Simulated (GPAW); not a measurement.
# SiSe (P-6m2) in GPAW: notebook, part 3 of 3

GPAW 26.7.0.

### 7 Relaxation of cell and atoms, LDA, target pressure 30 GPa, at which the enthalpy is minimised

File run.py:

```python
from ase import Atoms
from ase.filters import FrechetCellFilter
from ase.io import write
from ase.optimize import BFGS
from ase.units import GPa
from gpaw import GPAW, PW

atoms = Atoms(['Si', 'Se'],
              cell=[[3.5951980377, 0.0, 0.0],
                    [-1.7975990189, 3.1135328323, 0.0],
                    [0.0, 0.0, 3.59873]],
              scaled_positions=[[0.66667, 0.33333, 0.5],
                                [0.0000033333, -0.0000033333, 0.0]],
              pbc=True)

calc = GPAW(mode=PW(600),
            xc='LDA',
            kpts={'size': (7, 7, 6), 'gamma': True},
            occupations={'name': 'fermi-dirac', 'width': 0.05},
            nbands=13,
            convergence={'density': 1e-05, 'forces': 0.0001},
            maxiter=150,
            txt='gpaw.txt')
atoms.calc = calc
opt = BFGS(FrechetCellFilter(atoms, scalar_pressure=30 * GPa), trajectory='relax.traj', logfile='-')
done = opt.run(fmax=0.02, steps=60)
calc.write('gs.gpw')
write('result.traj', atoms)
print('Converged:', done)
print('Cell:', atoms.cell.cellpar().round(4))
print('Volume:', round(atoms.get_volume(), 4))
print(atoms.get_scaled_positions().round(5))
```

Potentials or basis: the program's PAW data sets (release 1.2.1) made for this functional, pw.

Command:

```bash
$ OMP_NUM_THREADS=1 python run.py
```

gpaw.txt:

```text
__  _  _
 | _ |_)|_||  |
 |__||  | ||/\| - 26.7.0

Input parameters:
  mode=PW(ecut=600.0),
  convergence={'density': 1e-05, 'forces': 0.0001},
  kpts=MonkhorstPack(size=(7, 7, 6), gamma=True),
  maxiter=150,
  nbands=13,
  occupations=Occupations(name='fermi-dirac', width=0.05),
  xc=XC(name='LDA')

Diagonalizing LCAO Hamiltonian
Converting LCAO to pw mode

            Si

       Se

Atoms  # Å, Bohr magnetons
|   | symbol |        x |         y |        z |    initial magnetic moments |
|---|--------|----------|-----------|----------|-----------------------------|
| 0 |     Si | 1.797617 |  1.037834 | 1.799365 | ( 0.0000,  0.0000,  0.0000) |
| 1 |     Se | 0.000018 | -0.000010 | 0.000000 | ( 0.0000,  0.0000,  0.0000) |

Unit cell  # Å
| periodic |         x |        y |        z |  lengths |     angles |
|----------|-----------|----------|----------|----------|------------|
|      yes |  3.595198 | 0.000000 | 0.000000 | 3.595198 |  90.000000 |
|      yes | -1.797599 | 3.113533 | 0.000000 | 3.595198 |  90.000000 |
|      yes |  0.000000 | 0.000000 | 3.598730 | 3.598730 | 120.000000 |

Number of symmetries: 4
Symmetry operations  # r_c * U_cc + t_c -> r_c
|   | kind |            matrix            |
|---|------|------------------------------|
| 0 |  E   |  1, 0, 0,  0, 1, 0,  0, 0, 1 |
| 1 |  σ   |  1, 0, 0,  0, 1, 0,  0, 0,-1 |
| 2 |  σ   |  0,-1, 0, -1, 0, 0,  0, 0, 1 |
| 3 |  C2  |  0,-1, 0, -1, 0, 0,  0, 0,-1 |
[... 182 lines left out ...]
No gap
No difference between direct/indirect transitions

Stress tensor  # eV/Ang^3
|        x |        y |        z |
|----------|----------|----------|
| 0.026202 | 0.000000 | 0.000000 |
| 0.000000 | 0.026202 | 0.000000 |
| 0.000000 | 0.000000 | 0.030571 |

Forces  # eV/Ang
|        x |       y |       z |
|----------|---------|---------|
| -0.00000 | 0.00000 | 0.00000 |  # Si   0
| -0.00000 | 0.00000 | 0.00000 |  # Se   1

Interpolating wave functions to new cell

            Si

       Se

Atoms  # Å, Bohr magnetons
|   | symbol |        x |         y |        z |    initial magnetic moments |
|---|--------|----------|-----------|----------|-----------------------------|
| 0 |     Si | 1.743254 |  1.006448 | 1.743853 | ( 0.0000,  0.0000,  0.0000) |
| 1 |     Se | 0.000017 | -0.000010 | 0.000000 | ( 0.0000,  0.0000,  0.0000) |

Unit cell  # Å
| periodic |         x |         y |        z |  lengths |     angles |
|----------|-----------|-----------|----------|----------|------------|
|      yes |  3.486473 | -0.000000 | 0.000000 | 3.486473 |  90.000000 |
|      yes | -1.743237 |  3.019374 | 0.000000 | 3.486473 |  90.000000 |
|      yes |  0.000000 |  0.000000 | 3.487705 | 3.487705 | 120.000000 |

Number of symmetries: 4
Symmetry operations  # r_c * U_cc + t_c -> r_c
|   | kind |            matrix            |
|---|------|------------------------------|
| 0 |  E   |  1, 0, 0,  0, 1, 0,  0, 0, 1 |
| 1 |  σ   |  1, 0, 0,  0, 1, 0,  0, 0,-1 |
| 2 |  σ   |  0,-1, 0, -1, 0, 0,  0, 0, 1 |
| 3 |  C2  |  0,-1, 0, -1, 0, 0,  0, 0,-1 |
[... 185 lines left out ...]
Stress tensor  # eV/Ang^3
|         x |         y |         z |
|-----------|-----------|-----------|
| -0.005394 | -0.000000 |  0.000000 |
| -0.000000 | -0.005394 |  0.000000 |
|  0.000000 |  0.000000 | -0.030226 |

Forces  # eV/Ang
|        x |       y |       z |
|----------|---------|---------|
| -0.00000 | 0.00000 | 0.00000 |  # Si   0
| -0.00000 | 0.00000 | 0.00000 |  # Se   1

Interpolating wave functions to new cell

            Si
[... 210 lines left out ...]
Stress tensor  # eV/Ang^3
|         x |         y |         z |
|-----------|-----------|-----------|
| -0.193668 |  0.000000 | -0.000000 |
|  0.000000 | -0.193668 |  0.000000 |
| -0.000000 |  0.000000 | -0.286450 |

Forces  # eV/Ang
|        x |        y |       z |
|----------|----------|---------|
| -0.00000 |  0.00000 | 0.00000 |  # Si   0
|  0.00000 | -0.00000 | 0.00000 |  # Se   1

Interpolating wave functions to new cell

            Si
[... 209 lines left out ...]
Stress tensor  # eV/Ang^3
|         x |         y |         z |
|-----------|-----------|-----------|
| -0.161631 |  0.000000 |  0.000000 |
|  0.000000 | -0.161631 |  0.000000 |
| -0.000000 |  0.000000 | -0.220242 |

Forces  # eV/Ang
|        x |        y |       z |
|----------|----------|---------|
| -0.00000 |  0.00000 | 0.00000 |  # Si   0
|  0.00000 | -0.00000 | 0.00000 |  # Se   1

Interpolating wave functions to new cell

            Si
[... 207 lines left out ...]
Stress tensor  # eV/Ang^3
|         x |         y |         z |
|-----------|-----------|-----------|
| -0.168270 |  0.000000 | -0.000000 |
|  0.000000 | -0.168270 |  0.000000 |
| -0.000000 |  0.000000 | -0.210531 |

Forces  # eV/Ang
|        x |       y |       z |
|----------|---------|---------|
| -0.00000 | 0.00000 | 0.00000 |  # Si   0
| -0.00000 | 0.00000 | 0.00000 |  # Se   1

Interpolating wave functions to new cell

            Si
[... 208 lines left out ...]
Stress tensor  # eV/Ang^3
|         x |         y |         z |
|-----------|-----------|-----------|
| -0.182068 |  0.000000 | -0.000000 |
|  0.000000 | -0.182068 |  0.000000 |
| -0.000000 |  0.000000 | -0.202771 |

Forces  # eV/Ang
|        x |        y |       z |
|----------|----------|---------|
| -0.00000 |  0.00000 | 0.00000 |  # Si   0
|  0.00000 | -0.00000 | 0.00000 |  # Se   1

Interpolating wave functions to new cell

            Si
[... 208 lines left out ...]
Stress tensor  # eV/Ang^3
|         x |         y |         z |
|-----------|-----------|-----------|
| -0.190007 |  0.000000 | -0.000000 |
|  0.000000 | -0.190007 |  0.000000 |
| -0.000000 |  0.000000 | -0.184214 |

Forces  # eV/Ang
|        x |        y |       z |
|----------|----------|---------|
| -0.00000 |  0.00000 | 0.00000 |  # Si   0
|  0.00000 | -0.00000 | 0.00000 |  # Se   1

Interpolating wave functions to new cell

            Si
[... 207 lines left out ...]
Stress tensor  # eV/Ang^3
|         x |         y |         z |
|-----------|-----------|-----------|
| -0.187032 |  0.000000 |  0.000000 |
|  0.000000 | -0.187032 |  0.000000 |
| -0.000000 |  0.000000 | -0.188459 |

Forces  # eV/Ang
|        x |        y |       z |
|----------|----------|---------|
|  0.00000 | -0.00000 | 0.00000 |  # Si   0
| -0.00000 |  0.00000 | 0.00000 |  # Se   1

# Writing to gs.gpw (mode='')
```

stdout:

```text
Step          Energy          fmax
BFGS:    0       -2.222323        4.387181
BFGS:    1       -2.920750        3.338335
BFGS:    2       -3.693709        1.400692
BFGS:    3       -3.718108        0.481672
BFGS:    4       -3.726700        0.339048
BFGS:    5       -3.739715        0.224256
BFGS:    6       -3.742743        0.043719
BFGS:    7       -3.742935        0.017531
Converged: True
Cell: [  3.1504   3.1504   3.36    90.      90.     120.    ]
Volume: 28.8801
[[0.66667 0.33333 0.5    ]
 [0.      1.      0.     ]]
```

Wall time 83 s (1 thread of Arm Neoverse V2, shared host); peak memory 0.24 GiB.

Results:

```
Free energy                                            : -9.1506 eV
Relaxed volume                                         : 14.44 Å³/atom
Relaxed cell                                           : a = 3.150 Å, b = 3.150 Å, c = 3.360 Å, α = 90.00°, β = 90.00°, γ = 120.00°
Space group after relaxing (to 0.05 Å)                 : P-6m2 (No. 187)
Energy change on relaxing (the enthalpy is what falls) : +307.9 meV/atom
Ionic steps                                            : 8
Pressure after relaxing                                : 30.0 GPa
Band gap on the k mesh                                 : none (metal or under the smearing width)
```

Step by step:
```tsv
step	energy change (eV)	largest force (eV/Å)	pressure (GPa)	volume (Å³)
1	0.0000	0.0000	-4.43	40.28
2	-0.0296	0.0000	2.19	36.71
3	0.7846	0.0000	35.98	28.24
4	0.5809	0.0000	29.03	29.20
5	0.5867	0.0000	29.22	29.12
6	0.6178	0.0000	30.28	28.89
7	0.6220	0.0000	30.13	28.85
8	0.6158	0.0000	30.04	28.88
```

Final structure:
```
Si Se
1.0
     3.15039    0.00000    0.00000
    -1.57519    2.72832    0.00000
     0.00000    0.00000    3.36000
Si Se
1 1
Direct
  0.66667 0.33333 0.50000
  0.00000 0.00000 0.00000
```

Levels at points of the mesh, in eV from the Fermi level:
| k point | band 2 | band 3 | band 4 | band 5 | band 6 | band 7 | band 8 | band 9 |
| --- | --- | --- | --- | --- | --- | --- | --- | --- |
| (0.00, 0.00, 0.00) | -5.92 | -4.10 | -1.70 | -1.70 | 3.21 | 3.62 | 3.62 | 8.85 |
| (0.00, 0.00, 0.50) | -12.81 | -0.36 | -0.36 | 3.81 | 3.89 | 3.89 | 4.72 | 7.60 |

Caveat: the real-space grid changes only in steps as the cell moves; the volume moved by over 15 % at a fixed basis, so the end points are rough.

### 8 Overview

| cell | target pressure | gap on the mesh (eV) | pressure (GPa) |
| --- | --- | --- | --- |
| relaxed | - | none | -0.1 |
| relaxed to 2 GPa | 2 GPa | none | 2.0 |
| relaxed to 5 GPa | 5 GPa | none | 5.0 |
| relaxed to 10 GPa | 10 GPa | none | 10.0 |
| relaxed to 20 GPa | 20 GPa | none | 19.9 |
| relaxed to 30 GPa | 30 GPa | none | 30.0 |

Alike in all rows: task relaxation of cell and atoms; level LDA; potentials or basis the program's PAW data sets (release 1.2.1) made for this functional, pw; no spin polarisation; k mesh 7 × 7 × 6; cutoff (eV) 600; smearing fermi-dirac 0.05 eV.

Caveats: the real-space grid changes only in steps as the cell moves; the volume moved by over 15 % at a fixed basis, so the end points are rough (some runs).

Total energies depend on the potentials used, so only differences within one code and one set of settings carry meaning.
